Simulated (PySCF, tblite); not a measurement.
# C₅H₉BrGeO: geometry, infrared bands and NMR shifts

What infrared bands and NMR shifts should C₅H₉BrGeO (`[GeH3][O]/C(Br)=C/C1CC1`) show?

Programs: tblite 0.8.0 and PySCF 2.14.0, with density-fitted response routines of our own. Each step states its level of theory. These are calculated values for one molecule in the gas phase, unless marked as measured. Atoms are numbered from 0 throughout.

### Step 1. Starting geometry

17 atoms, charge 0, multiplicity 1; geometry from: force field or distance geometry start.

Bonds of the start (Å): Ge0–O1 1.83, O1–C2 1.38, C2–Br3 1.94, C2–C4 1.35, C4–C5 1.51, C5–C6 1.51, C6–C7 1.51, C7–C5 1.51, Ge0–H8 1.55, Ge0–H9 1.54, Ge0–H10 1.54, C4–H11 1.08, C5–H12 1.10, C6–H13 1.11, C6–H14 1.11, C7–H15 1.11, C7–H16 1.11.

### Step 2. Relaxing the molecule with GFN2-xTB

What the job is given:

```
{"job": {"kind": "relax", "xc": "GFN2-xTB", "basis": "xTB"}, "charge": 0, "multiplicity": 1}
Ge     3.685900    -0.251600     0.223300
O      2.017200     0.135100     0.860800
C      0.885800     0.206500     0.075200
Br     0.961600    -0.072300    -1.843500
C     -0.286400     0.492700     0.673900
C     -1.579100     0.621200    -0.096200
C     -2.816500     0.237300     0.688400
C     -2.265100    -0.695600    -0.369900
H      3.665500    -1.646400    -0.451400
H      4.081200     0.825800    -0.810200
H      4.694600    -0.255000     1.389300
H     -0.299800     0.668100     1.737400
H     -1.712000     1.418100    -0.848200
H     -2.650200    -0.130500     1.727000
H     -3.744700     0.777900     0.389600
H     -1.778600    -1.607700     0.044300
H     -2.866600    -0.711500    -1.307500
```

Launch:

```bash
$ OMP_NUM_THREADS=1 python probes_run.py task.json out
```

One launch serves the whole session: the jobs run in the order shown.

What it wrote:

```text
step      E/eV     max force
  0    -689.29132    1.721
  1    -689.49190    0.970
  2    -689.64412    1.133
  3    -689.68708    0.786
  4    -689.72046    0.510
  5    -689.75487    0.443
  6    -689.77160    0.377
  7    -689.78565    0.256
  8    -689.79631    0.231
  9    -689.80659    0.234
 10    -689.81339    0.191
 11    -689.81839    0.200
 12    -689.82315    0.163
 13    -689.82700    0.155
 14    -689.82908    0.109
 15    -689.83012    0.093
 16    -689.83080    0.072
 17    -689.83135    0.055
 18    -689.83182    0.056
 19    -689.83224    0.059
 20    -689.83265    0.063
 21    -689.83301    0.049
 22    -689.83330    0.041
 23    -689.83356    0.047
 24    -689.83383    0.052
 25    -689.83415    0.050
 26    -689.83454    0.059
 27    -689.83501    0.063
 28    -689.83556    0.071
 29    -689.83610    0.057
 30    -689.83654    0.054
 31    -689.83694    0.053
 32    -689.83740    0.066
 33    -689.83793    0.077
 34    -689.83847    0.063
 35    -689.83898    0.085
 36    -689.83946    0.082
 37    -689.83989    0.050
 38    -689.84026    0.044
 39    -689.84059    0.049
 40    -689.84095    0.070
 41    -689.84135    0.066
 42    -689.84172    0.039
 43    -689.84196    0.036
 44    -689.84214    0.036
 45    -689.84235    0.048
 46    -689.84267    0.058
 47    -689.84308    0.054
 48    -689.84353    0.046
 49    -689.84397    0.054
 50    -689.84449    0.069
 51    -689.84510    0.075
 52    -689.84574    0.055
 53    -689.84623    0.044
 54    -689.84659    0.046
 55    -689.84695    0.046
 56    -689.84742    0.055
 57    -689.84797    0.055
 58    -689.84851    0.053
 59    -689.84899    0.080
 60    -689.84967    0.069
 61    -689.85120    0.116
 62    -689.85317    0.150
 63    -689.85571    0.172
 64    -689.85823    0.162
 65    -689.85992    0.172
 66    -689.86246    0.166
 67    -689.86437    0.117
 68    -689.86715    0.120
 69    -689.86886    0.116
 70    -689.87198    0.138
 71    -689.87511    0.186
 72    -689.87900    0.204
 73    -689.88429    0.156
 74    -689.88744    0.127
 75    -689.89037    0.116
 76    -689.89273    0.084
 77    -689.89373    0.069
 78    -689.89434    0.059
 79    -689.89495    0.067
 80    -689.89579    0.069
 81    -689.89645    0.085
 82    -689.89719    0.085
 83    -689.89784    0.059
 84    -689.89848    0.068
 85    -689.89908    0.069
 86    -689.89969    0.082
 87    -689.90032    0.072
 88    -689.90105    0.074
 89    -689.90176    0.081
 90    -689.90235    0.076
 91    -689.90278    0.055
 92    -689.90319    0.059
 93    -689.90368    0.066
 94    -689.90431    0.083
 95    -689.90496    0.070
 96    -689.90549    0.065
 97    -689.90580    0.046
 98    -689.90604    0.042
 99    -689.90623    0.037
100    -689.90655    0.041
101    -689.90680    0.060
102    -689.90713    0.057
103    -689.90743    0.046
104    -689.90784    0.053
105    -689.90835    0.057
106    -689.90892    0.062
107    -689.90945    0.064
108    -689.90998    0.072
109    -689.91068    0.078
110    -689.91177    0.080
111    -689.91316    0.087
112    -689.91435    0.071
113    -689.91478    0.079
114    -689.91544    0.061
115    -689.91573    0.043
116    -689.91629    0.033
117    -689.91651    0.028
118    -689.91671    0.024
119    -689.91681    0.019
120    -689.91689    0.015
121    -689.91695    0.015
122    -689.91699    0.014
123    -689.91703    0.015
124    -689.91707    0.015
125    -689.91711    0.015
126    -689.91717    0.021
127    -689.91723    0.023
128    -689.91732    0.027
129    -689.91745    0.028
130    -689.91761    0.028
131    -689.91780    0.031
132    -689.91804    0.035
133    -689.91835    0.039
134    -689.91868    0.040
135    -689.91894    0.030
136    -689.91907    0.020
137    -689.91914    0.013
138    -689.91918    0.012
139    -689.91923    0.012
140    -689.91927    0.016
141    -689.91930    0.016
142    -689.91932    0.011
143    -689.91934    0.009
```

Step by step: (not every step is listed)

```tsv
step	energy from step 0 (eV)	largest force (eV/Å)
0	0.0000	1.7210
1	-0.2006	0.9703
2	-0.3528	1.1327
3	-0.3958	0.7860
4	-0.4291	0.5096
5	-0.4635	0.4433
6	-0.4803	0.3772
7	-0.4943	0.2558
8	-0.5050	0.2313
21	-0.5417	0.0486
34	-0.5471	0.0633
47	-0.5518	0.0536
60	-0.5583	0.0688
73	-0.5930	0.1564
86	-0.6084	0.0818
99	-0.6149	0.0367
112	-0.6230	0.0714
125	-0.6258	0.0146
138	-0.6279	0.0119
139	-0.6279	0.0116
140	-0.6279	0.0156
141	-0.6280	0.0160
142	-0.6280	0.0112
143	-0.6280	0.0086
```

Close pairs (by a distance rule), those that changed most:

```tsv
bond	before (Å)	after (Å)	change (Å)
Ge0–H10	1.542	1.489	-0.053
Ge0–H8	1.550	1.499	-0.051
O1–C2	1.379	1.331	-0.048
Ge0–H9	1.544	1.499	-0.046
C4–C5	1.510	1.466	-0.044
Ge0–O1	1.828	1.786	-0.042
C6–H14	1.115	1.079	-0.036
C7–H16	1.114	1.079	-0.035
```

The next job starts from the end point, and lists it.

### Step 3. Infrared spectrum with GFN2-xTB

What the job is given:

```
{"job": {"kind": "ir", "xc": "GFN2-xTB", "basis": "xTB"}, "charge": 0, "multiplicity": 1}
Ge     3.771510    -0.014304     0.160066
O      2.090660    -0.207782     0.731034
C      0.988197     0.032121     0.024111
Br     1.312080     0.644122    -1.773679
C     -0.243642    -0.127057     0.489292
C     -1.496397     0.118125    -0.232259
C     -2.683057     0.656914     0.525021
C     -2.687953    -0.759103     0.053173
H      3.990901    -0.940948    -0.997285
H      3.991147     1.425915    -0.192271
H      4.440236    -0.444402     1.419140
H     -0.327091    -0.475695     1.510070
H     -1.372811     0.458766    -1.251941
H     -2.565135     0.842840     1.581523
H     -3.317104     1.371981     0.024404
H     -2.572927    -1.542449     0.786779
H     -3.325612    -1.027014    -0.774625
```

What it wrote:

```text
mode    cm-1     km/mol
  1      36.8      0.79
  2      51.8      0.65
  3      89.5      1.04
  4     122.6      3.89
  5     139.4      0.41
  6     218.3      0.00
  7     233.4      7.06
  8     302.1      2.07
  9     400.0     20.92
 10     421.6      1.94
 11     459.6      1.70
 12     507.1     30.31
 13     567.2     84.52
 14     605.9    116.23
 15     637.5    133.10
 16     743.7    276.22
 17     798.3     43.51
 18     798.4     51.12
 19     805.5    143.97
 20     806.0     49.78
 21     863.0      0.00
 22     905.4     16.35
 23     948.3      3.63
 24    1009.7     10.52
 25    1066.0      1.45
 26    1070.1     13.14
 27    1090.1      0.07
 28    1120.8    420.75
 29    1153.4      0.04
 30    1185.7     63.51
 31    1216.8     14.63
 32    1261.0      9.18
 33    1381.1     48.82
 34    1435.7      0.10
 35    1483.5      2.69
 36    1713.1    118.32
 37    1960.7     67.12
 38    2027.3    388.43
 39    2103.4    409.80
 40    3059.6     13.78
 41    3068.6     21.26
 42    3092.5     15.51
 43    3093.7     21.47
 44    3097.7      7.03
 45    3116.1     54.58
```

The strongest bands and the atoms that carry them (share of the mass-weighted mode):

```tsv
cm⁻¹	km/mol	atoms
606	116.2	O1 30 %, C2 23 %, H10 13 %
638	133.1	O1 32 %, H10 31 %
744	276.2	H10 36 %, H9 29 %, H8 29 %
806	144.0	H9 45 %, H8 43 %
1121	420.8	C2 39 %, O1 34 %, C4 13 %
1713	118.3	C2 48 %, C4 47 %
2027	388.4	H8 50 %, H9 48 %
2103	409.8	H10 89 %
```

### Step 4. Nuclear shieldings: PBE0/pcSseg-1

Settings changed since step 3:

```diff
@@ -1,2 +1,2 @@
-{"job": {"kind": "ir", "xc": "GFN2-xTB", "basis": "xTB"}, "charge": 0, "multiplicity": 1}
+{"job": {"kind": "nmr", "xc": "PBE0", "basis": "pcSseg-1"}, "charge": 0, "multiplicity": 1}
 Ge     3.771510    -0.014304     0.160066
```

Method: GIAO PBE0/pcSseg-1 NMR shielding, non-relativistic, gas phase.

What it wrote:

```text
coarse grid: 68080 points
cycle   1  E = -4920.7326709824  dE = -6.052e-01  |g| = 1.293e+00  |ddm| = 4.092e+00
cycle   2  E = -4920.5611293025  dE =  1.715e-01  |g| = 1.481e+00  |ddm| = 1.607e+00
cycle   3  E = -4920.8609213385  dE = -2.998e-01  |g| = 3.193e-01  |ddm| = 1.253e+00
cycle   4  E = -4920.8779168457  dE = -1.700e-02  |g| = 1.031e-01  |ddm| = 2.805e-01
cycle   5  E = -4920.8791870023  dE = -1.270e-03  |g| = 3.067e-02  |ddm| = 9.143e-02
cycle   6  E = -4920.8793721582  dE = -1.852e-04  |g| = 1.190e-02  |ddm| = 3.646e-02
cycle   7  E = -4920.8794019509  dE = -2.979e-05  |g| = 1.430e-03  |ddm| = 9.358e-03
cycle   8  E = -4920.8794022642  dE = -3.134e-07  |g| = 5.827e-04  |ddm| = 2.125e-03
final grid: 141712 points
cycle   9  E = -4920.8793747882  dE =  6.016e-08  |g| = 8.495e-04  |ddm| = 2.487e-03
cycle  10  E = -4920.8793745363  dE =  2.519e-07  |g| = 1.301e-03  |ddm| = 2.564e-03
cycle  11  E = -4920.8793749844  dE = -4.480e-07  |g| = 1.016e-04  |ddm| = 1.508e-03
cycle  12  E = -4920.8793749865  dE = -2.174e-09  |g| = 2.052e-05  |ddm| = 9.925e-05
cycle  13  E = -4920.8793749866  dE = -9.550e-11  |g| = 4.522e-06  |ddm| = 2.181e-05
converged SCF energy = -4920.8793749866

GIAO shielding tensors (ppm)
atom      isotropic    diamagn.    paramagn.     s11        s22        s33       span
  0 Ge    1424.635    2755.186   -1330.551   1318.655   1361.993   1593.257    274.602
  1 O      200.498     403.068    -202.570    132.756    183.434    285.303    152.547
  2 C       33.079     252.704    -219.626    -49.700     48.255    100.681    150.381
  3 Br    2067.589    3126.123   -1058.534   1668.799   1705.818   2828.150   1159.350
  4 C       71.919     253.480    -181.561     -9.453    101.157    124.052    133.505
  5 C      171.094     241.954     -70.861    141.450    153.582    218.249     76.799
  6 C      178.290     254.629     -76.339    148.372    177.564    208.933     60.561
  7 C      178.257     254.355     -76.098    148.374    177.540    208.856     60.482
  8 H       26.336      28.341      -2.004     18.981     23.788     36.241     17.260
  9 H       26.333      28.314      -1.980     18.977     23.786     36.237     17.259
 10 H       27.081      28.127      -1.046     19.883     22.456     38.904     19.021
 11 H       27.163      33.149      -5.987     23.301     26.956     31.231      7.930
 12 H       30.230      31.399      -1.169     21.590     31.404     37.697     16.107
 13 H       31.478      31.389       0.089     25.972     28.628     39.836     13.864
 14 H       30.989      30.422       0.567     25.253     26.869     40.847     15.594
 15 H       31.473      31.372       0.100     25.953     28.630     39.835     13.881
 16 H       30.989      30.408       0.581     25.245     26.869     40.851     15.606
```

Wall time 1.7 min (1 thread of Arm Neoverse N1, shared host); peak memory 1.1 GiB.

Shifts follow as δ = σ(reference) − σ, with reference shieldings (ppm) from runs at the same level and on the same kind of geometry: 1H TMS 31.72, 13C TMS 186.9, 17O H2O 336.1, 73Ge GeMe4 1331, 79Br HBr 2622. The references are single molecules in the gas phase, so shifts against H2O, NH3, PH3, H3PO4 or CFCl3 are not on the usual liquid scales and can be off by tens of ppm. Atoms listed in one row are averaged.

```tsv
atoms	environment	σ (ppm)	δ (ppm)
C2	alkene carbon bearing oxygen	33.1	153.8
C4	β carbon of an enol-ether or enamine type C=C	71.9	115.0
C5	three-membered-ring carbon	171.1	15.8
C6, C7	three-membered-ring carbon	178.3	8.7
H8, H9, H10	hydrogen on a germanium bonded to O	26.58	5.13
H11	hydrogen on a β carbon of an enol-ether or enamine type C=C	27.16	4.55
H12	hydrogen on a three-membered-ring carbon	30.23	1.49
H14, H16	hydrogen on a three-membered-ring carbon	30.99	0.73
H13, H15	hydrogen on a three-membered-ring carbon	31.48	0.24
Ge0	germanium bonded to O, 3 H	1425	-94
O1	oxygen bonded to C, Ge	200.5	135.6
Br3	bromine bonded to C	2068	554
```

Charges from the same density, by scheme (e):

```tsv
atoms	Mulliken	IAO	Hirshfeld	ESP fit
Ge0	0.51	0.72	0.38	0.53
O1	-0.66	-0.54	-0.21	-0.35
C2	0.28	0.13	0.05	0.14
Br3	-0.17	-0.03	0.01	-0.06
C4	-0.06	-0.22	-0.09	-0.39
C5	-0.26	-0.13	-0.05	0.05
C6, C7	-0.18	-0.29	-0.09	-0.32
```

Mayer bond orders: Ge0–O1 0.70, O1–C2 1.01, C2–Br3 0.97, C2–C4 1.81, C4–C5 1.03, C5–C6 0.93, C6–C7 0.97, C7–C5 0.93.

Ring of atoms C5, C6, C7: NICS(0) -43.2, NICS(1) -8.3, NICS(1)zz -22.0 ppm (means of both faces).

In rings of three or four atoms NICS is ruled by the nearby σ bonds, so it says little on aromaticity.

### Step 5. Results

```
                                                               quantity                             value
                              strongest single infrared mode (GFN2-xTB)             1121 cm⁻¹, 421 km/mol
                                           zero-point energy (GFN2-xTB)                     74.7 kcal/mol
13C shifts against TMS (PBE0/pcSseg-1, means over atoms taken as alike)       153.8, 115.0, 15.8, 8.7 ppm
 1H shifts against TMS (PBE0/pcSseg-1, means over atoms taken as alike)  5.13, 4.55, 1.49, 0.73, 0.24 ppm
                              73Ge shifts against GeMe4 (PBE0/pcSseg-1)                           -94 ppm
                                 17O shifts against H2O (PBE0/pcSseg-1)                         135.6 ppm
                                79Br shifts against HBr (PBE0/pcSseg-1)                           554 ppm
```

Relaxing lowered the energy by 0.628 eV in 143 steps; the close pair that moved most is Ge0–H10, from 1.542 to 1.489 Å. No mode is imaginary among the 45: a minimum at this level. The strongest single mode, at 1121 cm⁻¹, moves mainly C2 and O1. Unscaled tight-binding wavenumbers are off by several per cent, some by more. Its intensities can rank the bands wrongly. C2 stands next to heavy halogen, whose spin-orbit shielding this run leaves out, so the computed shift lies too far downfield, most of all for carbon beside Br or I. The most deshielded carbon is C2 (alkene carbon bearing oxygen), at 153.8 ppm: an sp2 carbon further deshielded by the attached heteroatom. At PBE0/pcSseg-1: Shielding is most anisotropic at Br3 (span 1159 ppm, paramagnetic term -1059 ppm). Spin-orbit coupling is left out, which matters for shieldings and couplings at and beside the heavy atoms.
